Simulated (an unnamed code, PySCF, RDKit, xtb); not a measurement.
# Which structure has the formula GaSnHSO?, part 2 of 2

Only the formula GaSnHSO is given. Aim: find the structure of lowest free energy at 298.15 K, then its properties.

xtb, the unnamed code and PySCF; isolated molecules. Earlier steps stand in the parts before.

## (10) Energies at the top level

Single points at CCSD(T)/def2-SVP + MP2/def2-TZVPP - MP2/def2-SVP on the refined geometries decide the order.

c662, CCSD(T)/def2-SVP:

Input file input.yaml:

```yaml
crystal:
  periodic: [false, false, false]
  atoms:
    - {symbol: Ga, position_ang: [1.602763, 0.120757, 0.948941]}
    - {symbol: O, position_ang: [0.119002, 1.457844, 0.265557]}
    - {symbol: S, position_ang: [-0.212527, -1.539103, 0.452157]}
    - {symbol: Sn, position_ang: [-1.581261, 0.263106, -0.184589]}
    - {symbol: H, position_ang: [0.181125, 2.418306, 0.209194]}
basis:
  gaussian:
    orbitals: def2-SVP
correlation:
  method: ccsd_t
  frozen_orbitals: {O: 1, S: 5, Sn: 4, H: 0, Ga: 9}
```

The run is started by

```console
$ dft run input.yaml --threads 1 --pin off --max-ram 2610MiB --events-out events.jsonl --progress --plain --runs-dir runs
```

What it wrote, cut to the lines that bear on the results:

```text
Warning: RAYON_NUM_THREADS=1 ignored (pool sized by the plan → 1); use --threads N
Functional definition: HF
  name "HF"
[...]
1000 factors; integrals over basis functions are off by at most 1.0e-3 eV
[...]
mean field -71001.33327690 eV, -2609.2508714938 hartree, gradient 6.7e-6 eV, S^2 0.000000; 1 other end points of the search recorded, 0 dependent functions left out
19 core orbitals not correlated: weight in the atoms' cores, before any rotation towards them, 1.000 or more for the frozen orbitals, at most 0.000 for the correlated occupied ones
reference -71001.33327690 eV, -2609.2508714938 hartree; 20, 20 occupied and 56, 56 virtual orbitals, 1000 factors
second order -16.27331104 eV of doubles, -0.00000000 eV of singles
cycle   1  -16.04800944 eV  change    2.3e-1 eV  update   1.3e-1
[...]
cycle  10  -16.75930869 eV  change    1.1e-5 eV  update   4.9e-5
perturbative correction -0.62794006 eV, -0.0230763716 hartree
Total energy: -71018.72052565 eV, -2609.8898410999 hartree
```

It took 15 s on 1 thread of Arm Neoverse V1, shared host.

## (11) c662 at MP2/def2-TZVPP

Changes to input.yaml since step 10:

```diff
@@ -1 +1,3 @@
+basis:
+  gaussian: {orbitals: def2-TZVPP}
 crystal:
@@ -8,7 +10,2 @@
     - {symbol: H, position_ang: [0.181125, 2.418306, 0.209194]}
-basis:
-  gaussian:
-    orbitals: def2-SVP
-correlation:
-  method: ccsd_t
-  frozen_orbitals: {O: 1, S: 5, Sn: 4, H: 0, Ga: 9}
+correlation: {method: mp2, frozen_orbitals: {O: 1, S: 5, Sn: 4, H: 0, Ga: 9}}
```

The run is started by

```console
$ dft run input.yaml --threads 1 --pin off --max-ram 2610MiB --events-out events.jsonl --progress --plain --runs-dir runs
```

What it wrote:

```text
Warning: RAYON_NUM_THREADS=1 ignored (pool sized by the plan → 1); use --threads N
[... 2 set-up lines as earlier in the session ...]
  exchange = exact_x
  correlation = 0
1330 factors; integrals over basis functions are off by at most 6.5e-4 eV
mean field evaluation 1: about -71010.2603 eV, gradient 4.3e1 eV
mean field evaluation 2: about -71010.4240 eV, gradient 4.3e1 eV
mean field evaluation 4: about -71014.5867 eV, gradient 3.0e0 eV
mean field evaluation 8: about -71014.6552 eV, gradient 4.0e-1 eV
mean field evaluation 16: about -71014.6570 eV, gradient 1.2e-6 eV
mean field -71014.65699319 eV, -2609.7405090363 hartree, gradient 1.2e-6 eV, S^2 0.000000; 2 other end points of the search recorded, 0 dependent functions left out
19 core orbitals not correlated: weight in the atoms' cores, before any rotation towards them, 1.000 or more for the frozen orbitals, at most 0.000 for the correlated occupied ones
reference -71014.65699319 eV, -2609.7405090363 hartree; 20, 20 occupied and 146, 146 virtual orbitals, 1330 factors
second order -25.17807351 eV of doubles, -0.00000000 eV of singles
Total energy: -71039.83506670 eV, -2610.6657861714 hartree
```

It took 12 s on 1 thread of Arm Neoverse V1, shared host.

## (12) c236a at CCSD(T)/def2-SVP

Input file input.yaml:

```yaml
crystal:
  periodic: [false, false, false]
  atoms:
    - {symbol: Ga, position_ang: [-1.909637, 1.860061, 1.162545]}
    - {symbol: O, position_ang: [-1.761513, 0.844041, -0.327416]}
    - {symbol: S, position_ang: [-1.378891, 0.314636, 2.678227]}
    - {symbol: Sn, position_ang: [-1.227324, -0.921385, 0.504745]}
    - {symbol: H, position_ang: [-2.299313, 3.360098, 1.248713]}
basis:
  gaussian:
    orbitals: def2-SVP
correlation:
  method: ccsd_t
  frozen_orbitals: {O: 1, S: 5, Sn: 4, H: 0, Ga: 9}
```

The run is started by

```console
$ dft run input.yaml --threads 1 --pin off --max-ram 2610MiB --events-out events.jsonl --progress --plain --runs-dir runs
```

What it wrote, cut to the lines that bear on the results:

```text
Warning: RAYON_NUM_THREADS=1 ignored (pool sized by the plan → 1); use --threads N
[... 2 set-up lines as earlier in the session ...]
[...]
999 factors; integrals over basis functions are off by at most 1.3e-3 eV
[...]
mean field -71001.13282189 eV, -2609.2435049080 hartree, gradient 2.7e-6 eV, S^2 0.000000; 0 other end points of the search recorded, 0 dependent functions left out
19 core orbitals not correlated: weight in the atoms' cores, before any rotation towards them, 1.000 or more for the frozen orbitals, at most 0.000 for the correlated occupied ones
reference -71001.13282189 eV, -2609.2435049080 hartree; 20, 20 occupied and 56, 56 virtual orbitals, 999 factors
second order -16.66206817 eV of doubles, -0.00000000 eV of singles
cycle   1  -16.10932151 eV  change    5.5e-1 eV  update   1.5e-1
[...]
cycle  10  -16.90546714 eV  change    4.3e-6 eV  update   4.7e-5
perturbative correction -0.67221999 eV, -0.0247036291 hartree
Total energy: -71018.71050902 eV, -2609.8894729955 hartree
```

Wall time 14 s (1 thread of Arm Neoverse V1, shared host).

## (13) The ranking

Energies in kcal/mol from c236a; G adds the thermal terms to the CCSD(T)/def2-SVP + MP2/def2-TZVPP - MP2/def2-SVP energy.

| label | SMILES | spin | PBE0-D3(BJ)/def2-SVP | HF/def2-SVP | MP2/def2-SVP | CCSD(T)/def2-SVP + MP2/def2-TZVPP - MP2/def2-SVP | G | share at equilibrium | T1 |
| --- | --- | --- | --- | --- | --- | --- | --- | --- | --- |
| c236a | [O]1[GaH][S][Sn]1 ‡ | singlet | 0.0 | 0.0 | 0.0 | 0.0 | 0.0 | 87.4 % | 0.017 |
| c662 | [OH]1[Ga][S][Sn]1 ‡ | singlet | -3.3 | -4.6 | 4.3 | 1.6 | 1.1 | 12.6 % | 0.016 |
| c722a | [SH][Sn][O][Ga] ‡ | singlet | 7.5 | 3.4 | 11.3 | 10.1 | 8.3 | < 0.1 % | 0.018 |

‡ marks the bonded skeleton alone, with all bonds drawn single: no Lewis structure was assigned that passes a check against the bond lengths.

Lowest found: c236a, `[O]1[GaH][S][Sn]1` ‡, a singlet of point group Cs. Bond lengths: Ga1–O2 1.809 Å, Ga1–S3 2.229 Å, O2–Sn4 2.024 Å, S3–Sn4 2.505 Å, Ga1–H5 1.552 Å. Angles: Ga1–O2–Sn4 100.0°, O2–Ga1–S3 98.7°, Ga1–S3–Sn4 76.5°, O2–Sn4–S3 84.9°, O2–Ga1–H5 127.5°, S3–Ga1–H5 133.8°.

```xyz
5

Ga   -1.9096    1.8601    1.1625
O    -1.7615    0.8440   -0.3274
S    -1.3789    0.3146    2.6782
Sn   -1.2273   -0.9214    0.5047
H    -2.2993    3.3601    1.2487
```

‡ marks the bonded skeleton alone, with all bonds drawn single: no Lewis structure was assigned that passes a check against the bond lengths.

## (14) Density, orbitals and dipole (PBE0/def2-TZVPD)

Input file input.yaml:

```yaml
crystal:
  periodic: [false, false, false]
  atoms:
    - symbol: Ga
      position_ang: [-1.909637, 1.860061, 1.162545]
    - symbol: O
      position_ang: [-1.761513, 0.844041, -0.327416]
    - symbol: S
      position_ang: [-1.378891, 0.314636, 2.678227]
    - symbol: Sn
      position_ang: [-1.227324, -0.921385, 0.504745]
    - symbol: H
      position_ang: [-2.299313, 3.360098, 1.248713]
basis:
  gaussian: {orbitals: def2-TZVPD}
hamiltonian: {xc: {name: PBE0}}
output: {forces: true, orbitals: {seedname: orbitals}}
```

The run is started by

```console
$ dft run input.yaml --threads 1 --pin off --max-ram 2610MiB --events-out events.jsonl --progress --plain --runs-dir runs
```

What it wrote, cut to the lines that bear on the results:

```text
Warning: RAYON_NUM_THREADS=1 ignored (pool sized by the plan → 1); use --threads N
[... 2 set-up lines as earlier in the session ...]
[...]
1462 factors; their error is unknown
[...]
mean field -71099.95893837 eV, -2612.8752977021 hartree, gradient 1.0e-5 eV, S^2 0.000000; 0 other end points of the search recorded, 0 dependent functions left out
[...]
reference -71099.95898049 eV, -2612.8752992499 hartree; 39, 39 occupied and 166, 166 virtual orbitals, 1462 factors
Total energy: -71099.95898049 eV, -2612.8752992499 hartree
Atom 0 at    -1.909637     1.860061     1.162545 Å, force     0.035776    -0.131705     0.021195 eV/Å
Atom 1 at    -1.761513     0.844041    -0.327416 Å, force     0.105939    -0.355261     0.143197 eV/Å
Atom 2 at    -1.378891     0.314636     2.678227 Å, force    -0.000833    -0.072251    -0.251055 eV/Å
Atom 3 at    -1.227324    -0.921385     0.504745 Å, force    -0.152456     0.600699     0.082073 eV/Å
Atom 4 at    -2.299313     3.360098     1.248713 Å, force     0.011573    -0.041482     0.004590 eV/Å
Dipole moment:     0.039734    -0.199775    -0.164172 e Å
```

It took 18 s on 1 thread of Arm Neoverse V1, shared host; peak memory 0.66 GiB.

## (15) Frequencies after a tight-binding relaxation (GFN2-xTB)

Input file start.xyz:

```xyz
5
c236a
Ga    -1.909637     1.860061     1.162545
O     -1.761513     0.844041    -0.327416
S     -1.378891     0.314636     2.678227
Sn    -1.227324    -0.921385     0.504745
H     -2.299313     3.360098     1.248713
```

The run is started by

```console
$ xtb start.xyz --gfn 2 --ohess tight
```

What it wrote, cut to the lines that bear on the results:

```text
* xtb version 6.7.1
[...]
          :  # basis functions                  35          :
[...]
          :  # electrons                        20          :
[...]
          :  Hamiltonian                  GFN2-xTB          :
[...]
          :  net charge                          0          :
          :  unpaired electrons                  0          :
[...]
   *** convergence criteria satisfied after 17 iterations ***
[...]
   *** GEOMETRY OPTIMIZATION CONVERGED AFTER 10 ITERATIONS ***
[...]
   *** convergence criteria satisfied after 3 iterations ***
[...]
         ::                     SUMMARY                     ::
         :::::::::::::::::::::::::::::::::::::::::::::::::::::
         :: total energy             -11.232319573063 Eh    ::
         :: gradient norm              0.000053939481 Eh/a0 ::
         :: HOMO-LUMO gap              2.900501871465 eV    ::
         ::.................................................::
         :: SCC energy               -11.246483612874 Eh    ::
         :: -> isotropic ES            0.055326414429 Eh    ::
         :: -> anisotropic ES          0.000375328739 Eh    ::
         :: -> anisotropic XC         -0.000393045134 Eh    ::
         :: -> dispersion             -0.004647144263 Eh    ::
         :: repulsion energy           0.014164039810 Eh    ::
         :: add. restraining           0.000000000000 Eh    ::
         :: total charge               0.000000000000 e     ::
         :::::::::::::::::::::::::::::::::::::::::::::::::::::
[...]
        10        2.0000           -0.3992374             -10.8638 (HOMO)
        11                         -0.2926459              -7.9633 (LUMO)
[...]
     #   Z          covCN         q      C6AA      α(0)
     1  31          3.206     0.291   211.376    32.604
     2   8          1.498    -0.506    23.169     6.491
     3  16          1.730    -0.263   152.340    20.776
     4  50          2.304     0.478   404.301    41.616
     5   1          0.909     0.001     3.040     2.727
[...]
          | TOTAL ENERGY              -11.232319573063 Eh   |
          | TOTAL ENTHALPY            -11.215540468186 Eh   |
          | TOTAL FREE ENERGY         -11.255313524041 Eh   |
          | GRADIENT NORM               0.000053926255 Eh/α |
[...]
```

## (16) Electronic excitations (TD-PBE0/def2-SVPD)

An in-house driver calls PySCF's response routines at TD-PBE0/def2-SVPD; it has no typed input.

What it wrote:

```text
coarse grid: 29416 points
cycle   1  E = -2606.7912971869  dE = -1.770e+01  |g| = 3.684e+00  |ddm| = 1.123e+01
cycle   2  E = -2519.6646582074  dE =  8.713e+01  |g| = 1.026e+01  |ddm| = 2.422e+01
cycle   3  E = -2611.9779695334  dE = -9.231e+01  |g| = 1.151e+00  |ddm| = 2.205e+01
cycle   4  E = -2611.2111063614  dE =  7.669e-01  |g| = 1.614e+00  |ddm| = 4.074e+00
cycle   5  E = -2612.3705263634  dE = -1.159e+00  |g| = 3.069e-01  |ddm| = 2.616e+00
cycle   6  E = -2612.3896092532  dE = -1.908e-02  |g| = 2.507e-01  |ddm| = 6.749e-01
cycle   7  E = -2612.3995642901  dE = -9.955e-03  |g| = 1.062e-01  |ddm| = 2.940e-01
cycle   8  E = -2612.4018113388  dE = -2.247e-03  |g| = 2.939e-02  |ddm| = 1.134e-01
cycle   9  E = -2612.4020117030  dE = -2.004e-04  |g| = 6.908e-03  |ddm| = 4.008e-02
cycle  10  E = -2612.4020216181  dE = -9.915e-06  |g| = 2.520e-03  |ddm| = 1.149e-02
final grid: 55664 points
cycle  11  E = -2612.4020286916  dE =  4.425e-06  |g| = 4.539e-03  |ddm| = 9.603e-03
cycle  12  E = -2612.4020063568  dE =  2.233e-05  |g| = 1.002e-02  |ddm| = 1.771e-02
cycle  13  E = -2612.4020350686  dE = -2.871e-05  |g| = 1.621e-03  |ddm| = 1.152e-02
cycle  14  E = -2612.4020357233  dE = -6.548e-07  |g| = 1.422e-04  |ddm| = 1.804e-03
cycle  15  E = -2612.4020357291  dE = -5.823e-09  |g| = 2.569e-05  |ddm| = 2.104e-04
cycle  16  E = -2612.4020357294  dE = -2.256e-10  |g| = 5.364e-06  |ddm| = 4.620e-05
converged SCF energy = -2612.4020357294

Static polarisability (au): isotropic 90.335, principal 66.151 90.241 114.613

Singlet excitations
state   eV       nm        f      main configurations
  1   3.4874    355.5   0.01776   H->L 0.95
  2   3.6777    337.1   0.01336   H-1->L 0.96
  3   3.9308    315.4   0.00986   H-2->L 0.96
  4   5.0537    245.3   0.00321   H-1->L+1 0.75, H->L+2 0.24
  5   5.0822    244.0   0.03795   H->L+1 0.74, H-1->L+2 0.17
  6   5.1187    242.2   0.00068   H->L+2 0.75, H-1->L+1 0.23
  7   5.3927    229.9   0.00918   H-1->L+2 0.53, H-2->L+1 0.19, H->L+1 0.10
  8   5.4528    227.4   0.01514   H-3->L 0.69, H-2->L+1 0.15

Triplet excitations (Tamm-Dancoff, eV): 2.7025 3.2287 3.7150
```

The roots found:

| excited state | energy (eV) | strength |
| --- | --- | --- |
| 1 | 3.487 | 0.0178 |
| 2 | 3.678 | 0.0134 |
| 3 | 3.931 | 0.0099 |
| 4 | 5.054 | 0.0032 |
| 5 | 5.082 | 0.0379 |
| 6 | 5.119 | 0.0007 |
| 7 | 5.393 | 0.0092 |
| 8 | 5.453 | 0.0151 |

## (17) The cation at the same geometry (PBE0/def2-TZVPD)

Input file input.yaml:

```yaml
crystal:
  periodic: [false, false, false]
  atoms:
    - {symbol: Ga, position_ang: [-1.909637, 1.860061, 1.162545]}
    - {symbol: O, position_ang: [-1.761513, 0.844041, -0.327416]}
    - {symbol: S, position_ang: [-1.378891, 0.314636, 2.678227]}
    - {symbol: Sn, position_ang: [-1.227324, -0.921385, 0.504745]}
    - {symbol: H, position_ang: [-2.299313, 3.360098, 1.248713]}
basis:
  gaussian:
    orbitals: def2-TZVPD
total_charge: 1
hamiltonian:
  xc: pbe0
magnetization:
  spin_polarized: true
  initial_magnetization: 1
```

The run is started by

```console
$ dft run input.yaml --threads 1 --pin off --max-ram 2610MiB --events-out events.jsonl --progress --plain --runs-dir runs
```

What it wrote:

```text
Warning: RAYON_NUM_THREADS=1 ignored (pool sized by the plan → 1); use --threads N
[... 2 set-up lines as earlier in the session ...]
  parameter a = 0.25
  parameter kappa = 0.804
  parameter beta = 0.06672455060314922
  exchange = (1 - a)*pbe_x(kappa = kappa, mu = beta*pi^2/3) + a*exact_x
  correlation = pbe_c(beta = beta)
1462 factors; their error is unknown
mean field evaluation 1: about -71069.5750 eV, gradient 7.5e1 eV
mean field evaluation 2: about -70861.3040 eV, gradient 1.6e2 eV
mean field evaluation 4: about -71086.5520 eV, gradient 2.9e1 eV
mean field evaluation 8: about -71090.6888 eV, gradient 4.3e-1 eV
mean field evaluation 16: about -71090.9673 eV, gradient 1.7e-2 eV
mean field evaluation 32: about -71090.9673 eV, gradient 8.0e-5 eV
mean field -71090.96729886 eV, -2612.5448610448 hartree, gradient 2.2e-6 eV, S^2 0.761962; 4 other end points of the search recorded, 0 dependent functions left out
reference -71090.96734210 eV, -2612.5448626339 hartree; 39, 38 occupied and 166, 167 virtual orbitals, 1462 factors
Total energy: -71090.96734210 eV, -2612.5448626339 hartree
```

Wall time 90 s (1 thread of Arm Neoverse V1, shared host); peak memory 1.2 GiB.

Difference from the parent: 8.99 eV.

## (18) The anion at the same geometry (PBE0/def2-TZVPD)

Changes to input.yaml since step 17:

```diff
@@ -11,5 +11,3 @@
     orbitals: def2-TZVPD
-total_charge: 1
-hamiltonian:
-  xc: pbe0
+total_charge: -1
 magnetization:
@@ -17 +15,5 @@
   initial_magnetization: 1
+hamiltonian:
+  xc: pbe0
+scf:
+  lower_state_search: "off"
```

The run is started by

```console
$ dft run input.yaml --threads 1 --pin off --max-ram 2610MiB --events-out events.jsonl --progress --plain --runs-dir runs
```

What it wrote, cut to the lines that bear on the results:

```text
Warning: RAYON_NUM_THREADS=1 ignored (pool sized by the plan → 1); use --threads N
[... 2 set-up lines as earlier in the session ...]
[...]
1462 factors; their error is unknown
[...]
mean field -71100.87946971 eV, -2612.9091266046 hartree, gradient 2.2e-6 eV, S^2 0.754928; 0 other end points of the search recorded, 0 dependent functions left out
reference -71100.87950484 eV, -2612.9091278958 hartree; 40, 39 occupied and 165, 166 virtual orbitals, 1462 factors
Total energy: -71100.87950484 eV, -2612.9091278958 hartree
Checks for a lower state left out: stability, starts, cluster_reference, orbital_swaps, neighbouring_geometries, increment
```

It took 18 s on 1 thread of Arm Neoverse V1, shared host; peak memory 0.68 GiB.

Parent less the species with the added electron: 0.92 eV.

## (19) The triplet at the same geometry (PBE0/def2-TZVPD)

Input file input.yaml:

```yaml
crystal:
  periodic: [false, false, false]
  atoms:
    - symbol: Ga
      position_ang: [-1.909637, 1.860061, 1.162545]
    - symbol: O
      position_ang: [-1.761513, 0.844041, -0.327416]
    - symbol: S
      position_ang: [-1.378891, 0.314636, 2.678227]
    - symbol: Sn
      position_ang: [-1.227324, -0.921385, 0.504745]
    - symbol: H
      position_ang: [-2.299313, 3.360098, 1.248713]
basis:
  gaussian: {orbitals: def2-TZVPD}
magnetization: {spin_polarized: true, initial_magnetization: 2}
hamiltonian: {xc: {name: PBE0}}
```

The run is started by

```console
$ dft run input.yaml --threads 1 --pin off --max-ram 2610MiB --events-out events.jsonl --progress --plain --runs-dir runs
```

What it wrote, cut to the lines that bear on the results:

```text
Warning: RAYON_NUM_THREADS=1 ignored (pool sized by the plan → 1); use --threads N
[... 7 set-up lines as earlier in the session ...]
1462 factors; their error is unknown
mean field evaluation 1: about -71087.9418 eV, gradient 5.1e1 eV
mean field evaluation 2: about -70974.8282 eV, gradient 1.4e2 eV
mean field evaluation 4: about -71095.4343 eV, gradient 1.9e1 eV
mean field evaluation 8: about -71097.0010 eV, gradient 1.4e-1 eV
mean field evaluation 16: about -71097.2756 eV, gradient 2.8e-3 eV
mean field evaluation 32: about -71096.7359 eV, gradient 5.7e0 eV
mean field -71097.27560165 eV, -2612.7766868964 hartree, gradient 9.5e-6 eV, S^2 2.007836; 4 other end points of the search recorded, 0 dependent functions left out
reference -71097.27564204 eV, -2612.7766883806 hartree; 40, 38 occupied and 165, 167 virtual orbitals, 1462 factors
Total energy: -71097.27564204 eV, -2612.7766883806 hartree
```

Wall time 47 s (1 thread of Arm Neoverse V1, shared host); peak memory 0.81 GiB.

It lies 2.68 eV above the singlet.

## (20) Outcome

What follows sums up all 2 parts.

| quantity | value |
| --- | --- |
| lowest structure found | [O]1[GaH][S][Sn]1 ‡, singlet, Cs |
| next finalist | [OH]1[Ga][S][Sn]1 ‡, singlet, 1.1 kcal/mol higher in G |
| share at equilibrium, among the finalists | 87.4 % |
| funnel | 93 starts, 41 minima at GFN2-xTB, 16 screening runs, 1 rescued, 6 relaxed, 3 ranked |
| harmonic wavenumbers, lowest and highest (PBE0-D3(BJ)/def2-SVP) | 113 and 2028 cm⁻¹ |
| rotational constants, same geometry | 0.1341, 0.04171, 0.03182 cm⁻¹ |
| dipole moment (PBE0/def2-TZVPD) | 1.26 D |
| HOMO energy (PBE0/def2-TZVPD) | -7.12 eV |
| LUMO energy (PBE0/def2-TZVPD) | -2.52 eV |
| HOMO–LUMO gap (PBE0/def2-TZVPD) | 4.59 eV |
| lowest excitation (TD-PBE0/def2-SVPD) | 3.49 eV (f = 0.018) |
| strongest of the states computed, same level | 5.08 eV (f = 0.038) |
| lowest triplet excitation, same level, Tamm-Dancoff | 2.70 eV |
| vertical ionisation energy | 8.99 eV |
| vertical electron affinity | 0.92 eV |
| vertical triplet less singlet | +2.68 eV |

In words: `[O]1[GaH][S][Sn]1` ‡ comes out lowest. Its margin of 1.1 kcal/mol is inside the likely error of CCSD(T)/def2-SVP + MP2/def2-TZVPP - MP2/def2-SVP with harmonic terms (about 1.5 kcal/mol), so the order of the first two is not settled. MP2/def2-SVP already puts its bonding pattern lowest among the structures in one piece; PBE0-D3(BJ)/def2-SVP and HF/def2-SVP favour the singlet [OH]1[Ga][S][Sn]1 ‡. Spin-orbit coupling, which matters for elements this heavy, is left out. One minimum inside the window was never screened. Lowest found is not proven lowest: the search is finite, and each finalist counts with one conformer. The lowest isomer need not be the one that is made and kept in a bottle, which depends on barriers.

‡ marks the bonded skeleton alone, with all bonds drawn single: no Lewis structure was assigned that passes a check against the bond lengths.
